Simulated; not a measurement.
# WS: a scan of the volume, part 3 of 4

Aim, for WS: follow energy and moments against volume.

DFT r2SCAN+U, scalar-relativistic, plane waves, PAW. The steps go on from the part before.

**4. V/V0 = 1, start: ferromagnetic**

Contents of input.yaml:

```yaml
crystal:
  lattice:
    - [3.8333239847, 0.0, 0.0]
    - [-1.9166619923, 3.3197559517, 0.0]
    - [0.0, 0.0, 6.6179555125]
  atoms:
    - { symbol: W, position: [0.0, 0.0, 0.0], spin: 1.0 }
    - { symbol: W, position: [0.0, 0.0, 0.5], spin: 1.0 }
    - { symbol: S, position: [0.3333333333, 0.6666666667, 0.25] }
    - { symbol: S, position: [0.6666666667, 0.3333333333, 0.75] }
basis:
  ecutwfc: 500
kpoints:
  mp_grid: { grid: [12, 12, 6] }
hamiltonian:
  xc: r2scan
  hubbard: { sites: [{ species: W, l: d, u_eff: 6.2 }] }
scf:
  occupations: { method: gaussian, width: 0.1 }
output:
  forces: true
  stress: true
  eigenvalues: true
  populations: true
magnetization:
  spin_polarized: true
```

The run is started by

```bash
> dft run input.yaml --threads 1 --pin off --max-ram 2560MiB --backend cpu --events-out ev --progress --plain --runs-dir out
```

Output:

```text
Warning: RAYON_NUM_THREADS=1 ignored (pool sized by the plan → 1); use --threads N
W: projections on atomic orbitals take those of the free atom [Kr 4d10 4f14] 5s2 5p6 5d4 6s2, of charge +0.00 (hamiltonian.pseudopotentials.projection_atoms); the dataset's partial waves leave at most 6.5e-5 of an orbital's norm unspanned inside its sphere
S: projections on atomic orbitals take those of the free atom [Ne] 3s2 3p4, of charge +0.00 (hamiltonian.pseudopotentials.projection_atoms); the dataset's partial waves leave at most 1.6e-7 of an orbital's norm unspanned inside its sphere
Engine: dft, x86_64-unknown-linux-gnu
Pseudopotentials: kind: paw
Pseudopotential: W, paw, valence charge 14, recommended cutoff 500 eV (meta_gga), W.paw
Pseudopotential: S, paw, valence charge 6, recommended cutoff 500 eV (meta_gga), S.paw
Functional definition: r2SCAN
  parameter k0 = 0.174
  parameter k1 = 0.065
  parameter a1 = 4.9479
  exchange = r2scan_x(k0 = k0, k1 = k1, a1 = a1)
  correlation = r2scan_c
Crystal: 4 atoms, lattice volume = 84.218 Å³
Basis set: ecut = 500 eV, 2071 PW (Γ), exchange–correlation on 120×120×200 points (64 copies of the dense FFT grid, shifted against one another)
Bands: 26, of which v1, the nominal top of the filled ones, is band 20 counted from 1 (19 counted from 0)
Symmetry: 24 space group operations
Space group: P63/mmc (ITA 194), of the structure as read, at distance tolerance 4.4e-5 Å
Magnetic group: BNS 194.263 (UNI 1493), of the structure as read, at distance tolerance 4.4e-5 Å
k-points: 76 of 864
Non-local potential: W, projectors of the file, l = 0: 3, l = 1: 2, l = 2: 2, l = 3: 1
Non-local potential: S, projectors of the file, l = 0: 2, l = 1: 2, l = 2: 2
PAW form: soft (Blöchl's): semilocal exchange-correlation on the pseudo side does not see the compensation charge
PAW frozen core: W, regenerated for the run's functional (the file was generated under x = pbe(κ = 0.804, μ = 0.2195149727645171), c = pbe(β = 0.06672455060314922))
PAW frozen core: S, regenerated for the run's functional (the file was generated under x = pbe(κ = 0.804, μ = 0.2195149727645171), c = pbe(β = 0.06672455060314922))
PAW one-centre angular grid: W, 590 points (default); XC on 160 Gauss nodes
PAW one-centre angular grid: S, 302 points (default); XC on 160 Gauss nodes
Initial density: superposition of atomic densities (chi_scale 0.1, normalization cell)
Starting moments: Σ|m| = 2 μB on 2 of 4 sites
Initial wavefunctions: pseudopotential atomic-orbital guess
Functional: x = r2scan, c = r2scan; τ floored in thin density (d = 2e-4 eV/Å³)
iter 1 solved again at ethr=2.17e-3 eV; its pass at ethr=3.10e-3 eV (dr2=8.68e-1 eV) is discarded
SCF iter   1: F=—  HF=-22586.516464 eV  |F-HF|=—  |Δ(HF+E_count)|=         —  Δρ=3.37e-2 (↑2.57e-2 ↓3.37e-2)  dr2=8.68e-1  dr2_τ=8.58e-2  dr2_m=4.96e-1  M=4.169 μB ∫|m|=4.211 μB  β_m=1.00  ethr=2.17e-3  ⟨swp⟩=1.0  Hψ=22609  notcnv=0
preconditioner: auto → Kerker (q_TF=auto, 2.410 Å⁻¹)  [metal: Δε(μ)=0.005 eV  Ē_g=7.283 eV  σ=0.100 eV  W_gap=0.03  n_scr=22 (ndim 8)  ℏωp=19.8 eV  f_vac=0.000  D(μ)=5.26/eV (n_scr^D=42)]
spin=Collinear: Kerker preconditioning applied to the charge; magnetization (m = ρ↑ − ρ↓) channel mixes plain (no charge-response kernel on spin).
SCF iter   2: F=—  HF=-22589.517919 eV  |F-HF|=—  |Δ(HF+E_count)|=    3.00e0  Δρ=2.78e-2 (↑2.78e-2 ↓2.57e-2)  dr2=3.08e-1  dr2_τ=6.08e-2  dr2_m=4.32e-1  M=6.178 μB ∫|m|=6.288 μB  β_m=1.00  ethr=2.17e-3  ⟨swp⟩=2.1  Hψ=7077  notcnv=0  defer=2  κ⁻¹=1.0e0(r=1)
SCF iter   3: F=—  HF=-22591.921029 eV  |F-HF|=—  |Δ(HF+E_count)|=    2.40e0  Δρ=1.62e-2 (↑1.62e-2 ↓1.18e-2)  dr2=2.38e-1  dr2_τ=1.16e-2  dr2_m=7.76e-2  M=6.831 μB ∫|m|=7.102 μB  β_m=1.00  ethr=7.69e-4  ⟨swp⟩=2.7  Hψ=8698  notcnv=0  defer=143  κ⁻¹=1.8e-2(r=2)
SCF iter   4: F=—  HF=-22593.220653 eV  |F-HF|=—  |Δ(HF+E_count)|=    1.30e0  Δρ=6.86e-3 (↑6.86e-3 ↓6.44e-3)  dr2=4.14e-2  dr2_τ=2.89e-3  dr2_m=2.70e-2  M=7.301 μB ∫|m|=7.641 μB  β_m=1.00  ethr=5.95e-4  ⟨swp⟩=2.8  Hψ=7486  notcnv=0  defer=182  κ⁻¹=4.9e-3(r=3)
SCF iter   5: F=—  HF=-22594.032687 eV  |F-HF|=—  |Δ(HF+E_count)|=   8.12e-1  Δρ=6.92e-3 (↑6.92e-3 ↓6.46e-3)  dr2=3.87e-2  dr2_τ=2.34e-3  dr2_m=2.24e-2  M=7.745 μB ∫|m|=8.117 μB  β_m=1.00  ethr=1.04e-4  ⟨swp⟩=7.6  Hψ=34072  notcnv=0  defer=89  κ⁻¹=2.5e-3(r=4)
automatic band count: the SCF goes on with 31 bands, as 26 were too few: the levels above may hold too much charge
SCF iter   6: F=—  HF=-22594.635022 eV  |F-HF|=—  |Δ(HF+E_count)|=   6.02e-1  Δρ=8.61e-3 (↑8.61e-3 ↓6.83e-3)  dr2=9.25e-2  dr2_τ=1.22e-3  dr2_m=1.32e-2  M=8.000 μB ∫|m|=8.432 μB  β_m=1.00  ethr=9.68e-5  ⟨swp⟩=2.1  Hψ=8486  notcnv=0  defer=691  κ⁻¹=1.4e-3(r=5)
SCF iter   7: F=—  HF=-22595.029066 eV  |F-HF|=—  |Δ(HF+E_count)|=   3.94e-1  Δρ=3.81e-3 (↑3.81e-3 ↓2.26e-3)  dr2=2.31e-2  dr2_τ=2.64e-4  dr2_m=2.50e-3  M=8.000 μB ∫|m|=8.556 μB  β_m=1.00  ethr=9.68e-5  ⟨swp⟩=2.1  Hψ=7506  notcnv=0  defer=691  κ⁻¹=9.6e-5(r=6)
SCF iter   8: F=—  HF=-22595.233680 eV  |F-HF|=—  |Δ(HF+E_count)|=   2.05e-1  Δρ=3.80e-3 (↑3.80e-3 ↓2.09e-3)  dr2=2.86e-2  dr2_τ=1.33e-4  dr2_m=1.50e-3  M=8.000 μB ∫|m|=8.641 μB  β_m=1.20  ethr=5.77e-5  ⟨swp⟩=1.7  Hψ=4912  notcnv=0  defer=695
Mixer restart at iter 8: flushing history
spin-set hold released at iteration 8 (site moments contracting): the magnetisation degrees of freedom join the quasi-Newton model from the next iteration; the mixer history was flushed
SCF iter   9: F=—  HF=-22595.340563 eV  |F-HF|=—  |Δ(HF+E_count)|=   1.07e-1  Δρ=2.69e-3 (↑2.69e-3 ↓2.25e-3)  dr2=2.36e-2  dr2_τ=9.06e-5  dr2_m=2.45e-4  M=8.000 μB ∫|m|=8.713 μB  β_m=1.20  ethr=5.77e-5  ⟨swp⟩=1.9  Hψ=5863  notcnv=0  defer=697  κ⁻¹=1.0e0(r=1)
SCF iter  10: F=—  HF=-22595.464979 eV  |F-HF|=—  |Δ(HF+E_count)|=   1.24e-1  Δρ=1.25e-3 (↑1.11e-3 ↓1.25e-3)  dr2=6.07e-3  dr2_τ=7.05e-5  dr2_m=6.28e-5  M=8.000 μB ∫|m|=8.876 μB  β_m=1.20  ethr=5.77e-5  ⟨swp⟩=2.6  Hψ=7828  notcnv=0  defer=702  κ⁻¹=6.3e-3(r=2)
SCF iter  11: F=—  HF=-22595.465980 eV  |F-HF|=—  |Δ(HF+E_count)|=   1.00e-3  Δρ=7.82e-4 (↑7.62e-4 ↓7.82e-4)  dr2=2.34e-3  dr2_τ=1.72e-5  dr2_m=4.59e-5  M=8.000 μB ∫|m|=8.870 μB  β_m=1.20  ethr=1.52e-5  ⟨swp⟩=1.3  Hψ=5151  notcnv=0  defer=708  κ⁻¹=4.1e-3(r=3)
SCF iter  12: F=—  HF=-22595.466582 eV  |F-HF|=—  |Δ(HF+E_count)|=   6.02e-4  Δρ=3.45e-4 (↑3.45e-4 ↓3.28e-4)  dr2=3.94e-4  dr2_τ=5.75e-6  dr2_m=5.52e-6  M=8.000 μB ∫|m|=8.871 μB  β_m=1.20  ethr=5.85e-6  ⟨swp⟩=2.3  Hψ=5853  notcnv=0  defer=710  κ⁻¹=1.6e-3(r=4)
SCF iter  13: F=—  HF=-22595.466690 eV  |F-HF|=—  |Δ(HF+E_count)|=   1.08e-4  Δρ=1.77e-4 (↑1.74e-4 ↓1.77e-4)  dr2=1.05e-4  dr2_τ=1.85e-6  dr2_m=4.21e-7  M=8.000 μB ∫|m|=8.876 μB  β_m=1.20  ethr=9.85e-7  ⟨swp⟩=2.1  Hψ=5695  notcnv=0  defer=708  κ⁻¹=1.5e-4(r=5)
SCF iter  14: F=—  HF=-22595.466749 eV  |F-HF|=—  |Δ(HF+E_count)|=   5.84e-5  Δρ=8.87e-5 (↑8.87e-5 ↓8.34e-5)  dr2=2.58e-5  dr2_τ=3.61e-7  dr2_m=9.40e-7  M=8.000 μB ∫|m|=8.876 μB  β_m=1.20  ethr=2.61e-7  ⟨swp⟩=2.4  Hψ=6324  notcnv=0  defer=709  κ⁻¹=7.9e-5(r=6)
SCF iter  15: F=—  HF=-22595.466766 eV  |F-HF|=—  |Δ(HF+E_count)|=   1.74e-5  Δρ=4.28e-5 (↑3.97e-5 ↓4.28e-5)  dr2=4.25e-6  dr2_τ=9.80e-8  dr2_m=8.53e-8  M=8.000 μB ∫|m|=8.875 μB  β_m=1.20  ethr=6.45e-8  ⟨swp⟩=2.5  Hψ=6646  notcnv=0  defer=724  κ⁻¹=1.3e-5(r=7)
SCF iter  16: F=—  HF=-22595.466768 eV  |F-HF|=—  |Δ(HF+E_count)|=   2.06e-6  Δρ=2.82e-5 (↑2.82e-5 ↓2.70e-5)  dr2=1.99e-6  dr2_τ=2.88e-8  dr2_m=1.06e-8  M=8.000 μB ∫|m|=8.874 μB  β_m=1.20  ethr=1.06e-8  ⟨swp⟩=2.2  Hψ=5543  notcnv=0  defer=724  κ⁻¹=2.9e-6(r=8)
SCF iter  17: F=—  HF=-22595.466769 eV  |F-HF|=—  |Δ(HF+E_count)|=   1.24e-6  Δρ=8.97e-6 (↑8.97e-6 ↓7.77e-6)  dr2=2.19e-7  dr2_τ=3.86e-9  dr2_m=5.08e-9  M=8.000 μB ∫|m|=8.874 μB  β_m=1.20  ethr=4.98e-9  ⟨swp⟩=2.1  Hψ=6404  notcnv=0  defer=724  κ⁻¹=8.3e-7(r=8)
SCF iter  18: F=-22595.466770 eV  HF=-22595.466770 eV  |F-HF|=9.25e-8  |Δ(HF+E_count)|=   9.15e-8  Δρ=5.91e-6 (↑5.64e-6 ↓5.91e-6)  dr2=7.60e-8  dr2_τ=1.70e-9  dr2_m=3.96e-10  M=8.000 μB ∫|m|=8.874 μB  ethr=2.50e-10  ⟨swp⟩=9.5  Hψ=21493  notcnv=0
SCF 1 converged in 18 iterations: F = -22595.466770 eV  dr2 = 7.60e-8
Bands: 31, of which v1, the nominal top of the filled ones, is band 20 counted from 1 (19 counted from 0)
Symmetry: 8 space group operations
k-points: 172 of 864
Initial density: read from a saved state, or passed on in memory by an earlier SCF of this step, an earlier step, the calling program or the single point that the run made first
Starting moments: Σ|m| = 2 μB on 2 of 4 sites; this step starts from the density that it was given
Initial wavefunctions: those read from a saved state, or passed on in memory by an earlier step or the calling program
iter 1 solved again at ethr=1.90e-10 eV; its pass at ethr=2.50e-6 eV (dr2=7.60e-8 eV) is discarded
SCF iter   1: F=-22595.466770 eV  HF=-22595.466770 eV  |F-HF|=9.25e-8  |Δ(HF+E_count)|=         —  Δρ=5.91e-6 (↑5.64e-6 ↓5.91e-6)  dr2=7.60e-8  dr2_τ=1.70e-9  dr2_m=3.96e-10  M=8.000 μB ∫|m|=8.874 μB  ethr=1.90e-10  ⟨swp⟩=1.0  Hψ=50558  notcnv=0
preconditioner: auto → Kerker (q_TF=auto, 2.410 Å⁻¹)  [metal: Δε(μ)=0.010 eV  Ē_g=11.161 eV  σ=0.100 eV  W_gap=0.06  n_scr=22 (ndim 8)  ℏωp=19.8 eV  f_vac=0.000  D(μ)=0.75/eV (n_scr^D=2)]
spin=Collinear: Kerker preconditioning applied to the charge; magnetization (m = ρ↑ − ρ↓) channel mixes plain (no charge-response kernel on spin).
SCF iter   2: F=-22595.466770 eV  HF=-22595.466770 eV  |F-HF|=1.30e-9  |Δ(HF+E_count)|=   1.16e-7  Δρ=2.06e-6 (↑2.06e-6 ↓1.13e-6)  dr2=5.68e-9  dr2_τ=5.02e-10  dr2_m=6.20e-10  M=8.000 μB ∫|m|=8.874 μB  ethr=1.90e-10  ⟨swp⟩=1.0  Hψ=41690  notcnv=0
SCF 2 converged in 2 iterations: F = -22595.466770 eV  dr2 = 5.68e-9
this state was not tested for a lower state beside it, because the mixer in use, unlike msr1, does not test its closes by its own steps (another_mixer; see scf.mixing.algorithm and scf.lower_state_search)
SCF converged after 18 iterations
Magnetization: 8.0000 μB (24.0000 up, 16.0000 down)
Absolute magnetization: 8.8738 μB (∫|ρ↑−ρ↓|, with the PAW one-centre terms)
Spin contamination: 0.3265 ħ² per cell (⟨S²⟩ above its minimum at these occupations)
Per-site moments (μB) at R_I (Å): [(3.086751017876583, 1.139833694067183), (3.086751017876583, 1.139833694067183), (-0.18762094149643663, 1.139833694067183), (-0.1876209414964365, 1.139833694067183)]
Free energy (F): -22595.466770 eV
Harris-Foulkes:  -22595.466770 eV  (|F-HF|=9.25e-8)
Internal energy: -22595.463036 eV  (E = F + TS)
E sigma→0 (E₀):  -22595.464903 eV
Entropy (-TS):   -0.003734 eV (-0.933 meV/atom)
Fermi energy:    11.927442 eV
--- Per-component energies (eV) ---
  E_band       = -447.715922
  E_kinetic    = 1120.740764
  E_local      = -2282.605762  (includes V_loc(G=0)·N_el)
  E_nonlocal   = 70.539319
  E_hartree    = 808.844429
  E_xc         = -678.803498
  E_vxc        = -708.387145  (∫ρ·V_xc dr)
  E_hubbard    = 4.531971  (on-site DFT+U / exact-exchange correction)
  E_vhub       = -20.213255  (the Hubbard potential's part of the band-sum identity)
  E_paw        = -18410.663664  (= ΣΔE_a)
  E_vpaw       = -283.376210  (= ΣTr[D̂ρ^β])
  E_aug_tail   = -0.000099  (compensation charges beyond the density's cutoff)
  E_vtau       = 37.894977  (kinetic-family band-sum trace: ∫τ·v_τ [+ j·A + Jᵃ·Aᵃ] dr)
  E_ewald      = -3226.651064
  E_core_change = -1.395431  (= ΣΔE_core)
  E_smearing   = -0.003734  (= −TS)
  E_closure    = -0.000000  (closes the sum)
  Σ components = -22595.466770   (vs F -22595.466770, Δ=0.00e0)
--- Forces (eV/Å), atoms counted from 1 ---
  atom   1  W      0.00000000     0.00000000     0.00000000
  atom   2  W      0.00000000     0.00000000     0.00000000
  atom   3  S     -0.00000000    -0.00000000     0.00000000
  atom   4  S      0.00000000     0.00000000     0.00000000
  max |Σ_I F_I| component: 9.25e-18 eV/Å
--- Stress (GPa, compression-positive) ---
        0.040966       0.000000       0.000000
       -0.000000       0.040966       0.000000
        0.000000       0.000000       0.007758
  P = ⅓ Tr σ = 0.0299 GPa (0.299 kbar)
--- Band table (eV; the first three rows and the last of 152) ---
  k-point 0 ↑: bands = ["-64.5893", "-64.5845", "-28.7663", "-28.6232", "-28.6232", "-28.6096", "-28.6088", "-28.6088", "-3.5844", "-2.3791", "3.2395", "4.9887", "5.5701", "5.5701", "6.8370", "6.8370", "7.0578", "7.0578", "8.7010", "9.0560", "9.0560", "9.6624", "9.6624", "10.2881", "11.2831", "13.8269", "13.8269", "14.2588", "17.8784", "17.8784", "18.4928"]
  k-point 1 ↑: bands = ["-64.5878", "-64.5838", "-28.7575", "-28.6223", "-28.6223", "-28.6215", "-28.6098", "-28.6098", "-3.5178", "-2.4813", "3.4250", "5.0288", "5.6444", "5.6444", "6.9159", "6.9159", "6.9184", "6.9184", "8.2864", "8.6020", "8.6020", "9.7695", "10.2355", "10.2355", "11.8829", "13.5810", "13.5810", "14.5965", "18.1045", "18.1299", "18.1299"]
  k-point 2 ↑: bands = ["-64.5846", "-64.5827", "-28.7318", "-28.6530", "-28.6198", "-28.6198", "-28.6126", "-28.6126", "-3.3288", "-2.7383", "3.9263", "4.9837", "5.8594", "5.8594", "6.5754", "6.5754", "7.1578", "7.1578", "7.8121", "8.0325", "8.0325", "8.8016", "11.1227", "11.1227", "12.9326", "12.9326", "13.0502", "14.8574", "17.6215", "18.8096", "18.8096"]
  k-point 75 ↓: bands = ["-62.7855", "-62.7855", "-26.0697", "-26.0697", "-26.0110", "-26.0110", "-26.0105", "-26.0105", "-2.3491", "-2.3491", "6.3595", "6.3595", "6.4631", "6.4631", "7.5325", "7.5325", "15.2143", "15.2143", "16.5670", "16.5670", "16.9589", "16.9589", "17.0725", "17.0725", "17.1429", "17.1429", "18.7767", "18.7767", "18.8242", "18.8242", "20.9175"]
Occupation matrices written to <dir>
--- Löwdin populations: 4 sites ---
  site symbol       q [e]    m [muB]
     0      W     13.3194     4.2611
     1      W     13.3194     4.2611
     2      S      6.5674    -0.3312
     3      S      6.5674    -0.3312
  spilling = 0.005658 (of n_electrons = 40.000000)
```

It took 2.2 min on 1 thread of Intel Xeon at 2.70GHz, shared host; peak memory 1.5 GiB.

Read-out: -5648.8662 eV/atom at zero smearing, pressure 0.03 GPa and no gap on the mesh. Site moments in spheres: W +3.09 (×2), S -0.19 (×2) μB; cell moment 8.00 μB. The log warns that the count of filled bands differs between k-points; that the state wasn't tested for a lower one.

[end of part 3 of 4]
